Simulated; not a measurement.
# YAu3: the cost of one run

Program: an electronic-structure code. Level of theory: DFT PBE, scalar-relativistic, plane waves, PAW. These are calculated values, not measurements.

## 1. The starting structure

The structure is hexagonal, space group P6/mmm (No. 191). Conventional cell: a = 5.465 Å, b = 5.465 Å, c = 3.956 Å, α = 90.00°, β = 90.00°, γ = 120.00°. Y (site symmetry 6/mmm) is surrounded by 6 Au at 2.73 Å. Au (site symmetry mmm) has 2 Y at 2.73 Å and 4 Au at 2.73 Å as nearest neighbours.

Structure file:

```xyz
4
Lattice="5.4652 0.0000 0.0000 -2.7326 4.7330 0.0000 0.0000 0.0000 3.9562" Properties=species:S:1:pos:R:3 pbc="T T T"
Y     0.0000    0.0000    0.0000
Au    2.7326    0.0000    0.0000
Au   -1.3663    2.3665    0.0000
Au    1.3663    2.3665    0.0000
```

This is candidate A: random cell with space group P6/mmm (No. 191).

## 2. Coarse relaxation (candidate A)

Input file input.yaml:

```yaml
crystal:
  lattice:
    - [5.465162631, 0.0, 0.0]
    - [-2.7325813155, 4.7329696743, 0.0]
    - [0.0, 0.0, 3.9562053319]
  atoms:
    - { symbol: "Y", position: [0.0, 0.0, 0.0] }
    - { symbol: Au, position: [0.5, 0.0, 0.0] }
    - { symbol: Au, position: [0.0, 0.5, 0.0] }
    - { symbol: Au, position: [0.5, 0.5, 0.0] }
basis:
  ecutwfc: 420
kpoints:
  mp_grid: { grid: [6, 6, 4] }
hamiltonian:
  xc: pbe
scf:
  occupations: { method: gaussian, width: 0.1 }
  lower_state_search: "off"
output:
  forces: true
  stress: true
  eigenvalues: true
relax:
  adjacent_minimum: "off"
  f_tol: 0.04
  max_steps: 70
  cell: { stress_tol: 0.4 }
```

Command:

```console
$ dft run input.yaml --threads 1 --pin off --max-ram 2560MiB --backend cpu --events-out ev --progress --plain --runs-dir out
```

**Question.** How long does this run take on 1 thread of Arm Neoverse V1, shared host, and how much memory does it need?

About 40 s, with a peak of 0.4 GiB.
